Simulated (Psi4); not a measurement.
# B3LYP/pcseg-4 (density fitting with def2-universal-jkfit, sweep point 5) run of GaF (SMILES [F][Ga]), part 2 of 2

Psi4 1.11. The steps go on from the part before.

**3. The triplet, same level**

fga.py

```python
import psi4

psi4.set_memory(1600000000)
psi4.set_num_threads(1)
psi4.set_output_file('psi4.out', False)

mol = psi4.geometry("""
0 3
F      0.00000000     0.00000000     0.01190527
Ga     0.00000000     0.00000000     3.38799548
units bohr
symmetry c1
""")

psi4.set_options({
    'basis': 'pcseg-4',
    'reference': 'uks',
    'puream': True,
    'scf_type': 'df',
    'dft_radial_points': 99,
    'dft_spherical_points': 590,
    'maxiter': 100,
    'df_basis_scf': 'def2-universal-jkfit',
})

e_tot = psi4.energy("b3lyp")
print(f'total energy {e_tot:.8f} hartree = {e_tot * 27.211386:.5f} eV')
```

Run with:

```
$ python fga.py
```

psi4.out:

```text
Psi4 1.11 release

   => Loading Basis Set <=

    Name: PCSEG-4
    Role: ORBITAL
    Keyword: BASIS

         ---------------------------------------------------------
                                   SCF
                              UKS Reference
                        1 Threads,   1525 MiB Core
         ---------------------------------------------------------

  ==> Geometry <==

    Molecular point group: c1
    Full point group: C_inf_v

    Geometry (in Bohr), charge = 0, multiplicity = 3:

       Center              X                  Y                   Z               Mass
    ------------   -----------------  -----------------  -----------------  -----------------
         F            0.000000000000     0.000000000000    -2.646592690008    18.998403162730
         GA           0.000000000000     0.000000000000     0.729497519992    68.925573500000

  Running in c1 symmetry.

  Rotational constants: A = ************  B =      0.35463  C =      0.35463 [cm^-1]
  Rotational constants: A = ************  B =  10631.55238  C =  10631.55238 [MHz]
  Nuclear repulsion =   82.639971874448236

  Charge       = 0
  Multiplicity = 3
  Electrons    = 40
  Nalpha       = 21
  Nbeta        = 19

  ==> Algorithm <==

  SCF Algorithm Type is DF.
  DIIS enabled.
  MOM disabled.
  Fractional occupation disabled.
  Guess Type is SAD.
  Energy threshold   = 1.00e-06
  Density threshold  = 1.00e-06
  Integral threshold = 1.00e-12

  ==> Primary Basis <==

  Basis Set: PCSEG-4
    Blend: PCSEG-4
    Number of shells: 50
    Number of basis functions: 212
    Number of Cartesian functions: 288
    Spherical Harmonics?: true
    Max angular momentum: 5

  ==> DFT Potential <==

   => LibXC <=

    Version 7.1.2

   => Composite Functional: B3LYP <=

    B3LYP Hyb-GGA Exchange-Correlation Functional

    Deriv               =              1
    GGA                 =           TRUE
    Meta                =          FALSE

    Exchange Hybrid     =           TRUE
    MP2 Hybrid          =          FALSE

   => Exchange Functionals <=

    0.0800   Slater exchange
    0.7200         Becke 88

   => Exact (HF) Exchange <=

    0.2000               HF

   => Correlation Functionals <=

    0.1900   Vosko, Wilk & Nusair (VWN5_RPA)
    0.8100   Lee, Yang & Parr

   => LibXC Density Thresholds  <==

    XC_HYB_GGA_XC_B3LYP:  1.00E-15

   => Molecular Quadrature <=

    Radial Scheme          =       TREUTLER
    Pruning Scheme         =           NONE
    Nuclear Scheme         =       TREUTLER

    Blocking Scheme        =         OCTREE
    BS radius alpha        =              1
    Pruning alpha          =              1
    Radial Points          =             99
    Spherical Points       =            590
    Total Points           =         113753
    Total Blocks           =            951
    Max Points             =            256
    Max Functions          =            211
    Weights Tolerance      =       1.00E-15

   => Loading Basis Set <=

    Name: DEF2-UNIVERSAL-JKFIT
    Role: JKFIT
    Keyword: DF_BASIS_SCF

  ==> Integral Setup <==

  DFHelper Memory: AOs need 0.126 GiB; user supplied 0.567 GiB.
  SCF_SUBTYPE=INCORE selected. In-core MEM_DF algorithm will be used.
  Using in-core AOs.

  ==> MemDFJK: Density-Fitted J/K Matrices <==

    J tasked:                   Yes
    K tasked:                   Yes
    wK tasked:                   No
    Memory [MiB]:               580
    Algorithm:                 Core
    Schwarz Cutoff:           1E-12
    Mask sparsity (%):       0.8544
    Fitting Condition:        1E-10

   => Auxiliary Basis Set <=

  Basis Set: DEF2-UNIVERSAL-JKFIT
    Blend: DEF2-UNIVERSAL-JKFIT
    Number of shells: 85
    Number of basis functions: 343
    Number of Cartesian functions: 464
    Spherical Harmonics?: true
    Max angular momentum: 5

  Cached 100.0% of DFT collocation blocks in 0.551 [GiB].

  Minimum eigenvalue in the overlap matrix is 9.4784594940E-05.
  Reciprocal condition number of the overlap matrix is 1.7843965875E-05.
    Using symmetric orthogonalization.

  ==> Pre-Iterations <==

  SCF Guess: Superposition of Atomic Densities via on-the-fly atomic UHF (no occupation information).

   -------------------------
    Irrep   Nso     Nmo
   -------------------------
     A        212     212
   -------------------------
    Total     212     212
   -------------------------

  ==> Iterations <==

                           Total Energy        Delta E     RMS |[F,P]|

   @DF-UKS iter SAD: -2021.24869740362169   -2.02125e+03   0.00000e+00
   @DF-UKS iter   1: -2022.77302893733167   -1.52433e+00   1.56180e-02 DIIS/ADIIS
   @DF-UKS iter   2: -1970.23545582405063    5.25376e+01   4.34321e-02 DIIS/ADIIS
   @DF-UKS iter   3: -2024.67516327286921   -5.44397e+01   1.80695e-03 DIIS/ADIIS
   @DF-UKS iter   4: -2024.75017865278460   -7.50154e-02   8.38394e-04 DIIS/ADIIS
   @DF-UKS iter   5: -2024.75669873065181   -6.52008e-03   6.90039e-04 DIIS/ADIIS
   @DF-UKS iter   6: -2024.76315803398370   -6.45930e-03   1.55074e-04 DIIS/ADIIS
   @DF-UKS iter   7: -2024.76351280604831   -3.54772e-04   3.06477e-05 DIIS
   @DF-UKS iter   8: -2024.76353305542148   -2.02494e-05   1.25630e-05 DIIS
   @DF-UKS iter   9: -2024.76353787103608   -4.81561e-06   2.95676e-06 DIIS
   @DF-UKS iter  10: -2024.76353811276454   -2.41728e-07   7.52983e-07 DIIS
  Energy and wave function converged.

  ==> Post-Iterations <==

   Electrons on quadrature grid:
      Nalpha   =   21.0000000704 ; deviation = 7.042e-08
      Nbeta    =   19.0000000659 ; deviation = 6.585e-08
      Ntotal   =   40.0000001363 ; deviation = 1.363e-07

   @Spin Contamination Metric:   2.487149914E-03
   @S^2 Expected:                2.000000000E+00
   @S^2 Observed:                2.002487150E+00
   @S   Expected:                1.000000000E+00
   @S   Observed:                1.000000000E+00

    Orbital Energies [Eh]
    ---------------------

    Alpha Occupied:

       1A   -372.501640     2A    -45.894141     3A    -40.641966
       4A    -40.639926     5A    -40.639519     6A    -24.668194
       7A     -5.538921     8A     -3.826261     9A     -3.819155
      10A     -3.818804    11A     -1.160950    12A     -0.879252
      13A     -0.878888    14A     -0.877108    15A     -0.872339
      16A     -0.870316    17A     -0.494676    18A     -0.416696
      19A     -0.414659    20A     -0.348452    21A     -0.148445

    Alpha Virtual:

      22A     -0.093516    23A     -0.019037    24A      0.035149
      25A      0.040106    26A      0.040827    27A      0.078024
      28A      0.079886    29A      0.083781    30A      0.096132
      31A      0.101585    32A      0.120135    33A      0.225669
      34A      0.251150    35A      0.252330    36A      0.264185
      37A      0.265877    38A      0.277773    39A      0.329818
      40A      0.334450    41A      0.351895    42A      0.356065
      43A      0.429705    44A      0.496045    45A      0.498204
      46A      0.517099    47A      0.518459    48A      0.615438
      49A      0.635241    50A      0.636102    51A      0.647407
      52A      0.764353    53A      0.765968    54A      0.771020
      55A      0.847947    56A      0.853706    57A      0.855469
      58A      0.983671    59A      0.985624    60A      1.033575
      61A      1.035446    62A      1.045438    63A      1.057504
      64A      1.060722    65A      1.159698    66A      1.162331
      67A      1.208898    68A      1.468716    69A      1.469102
      70A      1.479368    71A      1.479541    72A      1.540114
      73A      1.541530    74A      1.560080    75A      1.589213
      76A      1.593879    77A      1.608406    78A      1.608592
      79A      1.645045    80A      1.647053    81A      1.683474
      82A      1.854886    83A      1.856652    84A      1.981995
      85A      2.032030    86A      2.032375    87A      2.169993
      88A      2.170069    89A      2.312334    90A      2.314721
      91A      2.316444    92A      2.488637    93A      2.526961
      94A      2.527903    95A      2.695104    96A      2.698003
      97A      2.839177    98A      2.839184    99A      2.844860
     100A      2.844889   101A      2.869992   102A      2.876652
     103A      2.895583   104A      2.896973   105A      2.931330
     106A      2.965617   107A      2.965807   108A      3.124523
     109A      3.128797   110A      3.309096   111A      3.338504
     112A      3.381998   113A      3.383660   114A      3.412295
     115A      3.569640   116A      3.574155   117A      4.032972
     118A      4.754815   119A      4.763772   120A      4.780575
     121A      4.781587   122A      4.795340   123A      4.795485
     124A      4.859647   125A      5.063654   126A      5.068776
     127A      5.130069   128A      5.130148   129A      5.618445
     130A      5.697658   131A      5.702218   132A      6.013304
     133A      6.013329   134A      6.025531   135A      6.025547
     136A      6.060557   137A      6.084890   138A      6.086414
     139A      6.121514   140A      6.130108   141A      6.132201
     142A      6.133406   143A      6.267720   144A      6.267830
     145A      6.512772   146A      6.515511   147A      6.809241
     148A      7.220057   149A      7.220063   150A      7.292208
     151A      7.292210   152A      7.643281   153A      7.644817
     154A      7.645552   155A      7.855756   156A      7.966918
     157A      7.969056   158A      8.086493   159A      8.507287
     160A      8.509183   161A     10.301718   162A     12.149618
     163A     12.149714   164A     12.407844   165A     12.408923
     166A     12.772290   167A     12.821808   168A     12.821848
     169A     12.828591   170A     12.828596   171A     12.836513
     172A     12.836518   173A     12.847763   174A     12.847773
     175A     12.896547   176A     12.898801   177A     12.963528
     178A     14.742108   179A     14.742124   180A     14.769604
     181A     14.769637   182A     15.034390   183A     15.040366
     184A     15.062183   185A     15.062185   186A     15.125156
     187A     15.200630   188A     15.200664   189A     15.386664
     190A     15.387790   191A     15.766459   192A     20.299010
     193A     20.299437   194A     20.325083   195A     20.325084
     196A     20.489618   197A     20.489651   198A     20.684758
     199A     20.710225   200A     20.711461   201A     30.377118
     202A     30.377155   203A     30.605611   204A     30.605761
     205A     30.792416   206A     51.658479   207A     61.023993
     208A     91.566763   209A     91.566814   210A     91.721689
     211A     91.721878   212A     91.869263

    Beta Occupied:

       1A   -372.498930     2A    -45.892654     3A    -40.641284
       4A    -40.637721     5A    -40.637418     6A    -24.659934
       7A     -5.534100     8A     -3.823126     9A     -3.816644
      10A     -3.812128    11A     -1.141227    12A     -0.875018
      13A     -0.873756    14A     -0.870085    15A     -0.865610
      16A     -0.862465    17A     -0.452656    18A     -0.407981
      19A     -0.402105

    Beta Virtual:

      20A     -0.228562    21A     -0.064465    22A     -0.042128
      23A     -0.002511    24A      0.045914    25A      0.051674
      26A      0.058098    27A      0.094696    28A      0.094703
      29A      0.096968    30A      0.104310    31A      0.109884
      32A      0.126980    33A      0.232085    34A      0.255802
      35A      0.260740    36A      0.274129    37A      0.287174
      38A      0.294899    39A      0.362826    40A      0.363523
      41A      0.370263    42A      0.386101    43A      0.454482
      44A      0.513627    45A      0.514410    46A      0.550804
      47A      0.550851    48A      0.624460    49A      0.649516
      50A      0.666837    51A      0.668229    52A      0.775362
      53A      0.775433    54A      0.779066    55A      0.857033
      56A      0.860684    57A      0.875211    58A      0.995613
      59A      1.011432    60A      1.043727    61A      1.063876
      62A      1.067989    63A      1.093238    64A      1.096591
      65A      1.174092    66A      1.189623    67A      1.222783
      68A      1.501197    69A      1.501283    70A      1.523245
      71A      1.523308    72A      1.558376    73A      1.558476
      74A      1.579585    75A      1.608165    76A      1.624954
      77A      1.648109    78A      1.648898    79A      1.682569
      80A      1.686491    81A      1.716039    82A      1.878425
      83A      1.897005    84A      2.011055    85A      2.037374
      86A      2.038057    87A      2.175732    88A      2.175743
      89A      2.323074    90A      2.323438    91A      2.332387
      92A      2.501986    93A      2.540135    94A      2.540348
      95A      2.700215    96A      2.708446    97A      2.879790
      98A      2.882830    99A      2.882863   100A      2.884309
     101A      2.884332   102A      2.894457   103A      2.918083
     104A      2.919729   105A      2.951857   106A      2.995443
     107A      2.995479   108A      3.135611   109A      3.147006
     110A      3.332554   111A      3.348802   112A      3.406446
     113A      3.406720   114A      3.432929   115A      3.590085
     116A      3.608022   117A      4.057992   118A      4.767353
     119A      4.784327   120A      4.795985   121A      4.804669
     122A      4.804690   123A      4.805737   124A      4.873832
     125A      5.074157   126A      5.082005   127A      5.135430
     128A      5.135475   129A      5.634753   130A      5.707638
     131A      5.715554   132A      6.027246   133A      6.027285
     134A      6.044073   135A      6.044090   136A      6.075088
     137A      6.101011   138A      6.103749   139A      6.133608
     140A      6.136756   141A      6.139521   142A      6.151653
     143A      6.276111   144A      6.276150   145A      6.523680
     146A      6.528567   147A      6.822001   148A      7.220874
     149A      7.220881   150A      7.296842   151A      7.296842
     152A      7.652161   153A      7.652932   154A      7.655818
     155A      7.868903   156A      7.973044   157A      7.978031
     158A      8.104719   159A      8.515138   160A      8.520912
     161A     10.319022   162A     12.156438   163A     12.156547
     164A     12.425879   165A     12.430321   166A     12.791538
     167A     12.826847   168A     12.826888   169A     12.836256
     170A     12.836290   171A     12.838149   172A     12.838185
     173A     12.857719   174A     12.857732   175A     12.907761
     176A     12.911422   177A     12.982080   178A     14.748564
     179A     14.748564   180A     14.774379   181A     14.774421
     182A     15.037628   183A     15.045785   184A     15.067460
     185A     15.067461   186A     15.131870   187A     15.216041
     188A     15.216066   189A     15.407305   190A     15.411360
     191A     15.788756   192A     20.303271   193A     20.303696
     194A     20.336927   195A     20.336929   196A     20.507092
     197A     20.507120   198A     20.706833   199A     20.729649
     200A     20.733725   201A     30.384181   202A     30.384227
     203A     30.626076   204A     30.629919   205A     30.819687
     206A     51.667096   207A     61.032904   208A     91.571539
     209A     91.571578   210A     91.734782   211A     91.737465
     212A     91.886970

    Final Occupation by Irrep:
              A
    DOCC [    19 ]
    SOCC [     2 ]
    NA   [    21 ]
    NB   [    19 ]

  @DF-UKS Final Energy: -2024.76353811276454

   => Energetics <=

    Nuclear Repulsion Energy =             82.6399718744482357
    One-Electron Energy =               -2988.2046311099161358
    Two-Electron Energy =                 949.6974876094164983
    DFT Exchange-Correlation Energy =     -68.8963664867134042
    Empirical Dispersion Energy =           0.0000000000000000
    VV10 Nonlocal Energy =                  0.0000000000000000
    Total Energy =                      -2024.7635381127647634

  UHF NO Occupations:
  HONO-2 :   19  A 1.9992122
  HONO-1 :   20  A 1.0000000
  HONO-0 :   21  A 1.0000000
  LUNO+0 :   22  A 0.0007878
  LUNO+1 :   23  A 0.0001227
  LUNO+2 :   24  A 0.0000966
  LUNO+3 :   25  A 0.0000966

Computation Completed

Properties will be evaluated at   0.000000,   0.000000,   0.000000 [a0]

Properties computed using the SCF density matrix

 Multipole Moments:

 ------------------------------------------------------------------------------------
     Multipole            Electronic (a.u.)      Nuclear  (a.u.)        Total (a.u.)
 ------------------------------------------------------------------------------------

 L = 1.  Multiply by 2.5417464519 to convert [e a0] to [Debye]
 Dipole X            :         -0.0000000            0.0000000           -0.0000000
 Dipole Y            :          0.0000000            0.0000000            0.0000000
 Dipole Z            :          2.0585066           -1.2049111            0.8535955
 Magnitude           :                                                    0.8535955

 ------------------------------------------------------------------------------------

	total time  =         23 seconds =       0.38 minutes
```

The script printed:

```text
total energy -2024.76353811 hartree = -55096.62219 eV
```

Wall time 26 s (1 thread of Intel Xeon at 2.70GHz, shared host); peak memory 1.1 GiB.

**4. Summary of results**

This closing draws on all 2 parts.

At B3LYP/pcseg-4 (density fitting with def2-universal-jkfit, sweep point 5):

| quantity | value |
| --- | --- |
| singlet: total energy | -2024.91467 Eh |
| singlet: dipole moment | 2.38 D |
| singlet: HOMO energy | -7.76 eV |
| singlet: LUMO energy | -1.74 eV |
| singlet: HOMO–LUMO gap | 6.03 eV |
| triplet: total energy | -2024.76354 Eh |
| triplet: dipole moment | 2.17 D |
| triplet: HOMO energy (highest over α and β) | -4.04 eV |
| triplet: ⟨S²⟩ | 2.002 |
| vertical energy of the triplet above the singlet | 4.113 eV |

**Reading.** At this shape the triplet lies 4.11 eV (95 kcal/mol) above the singlet.
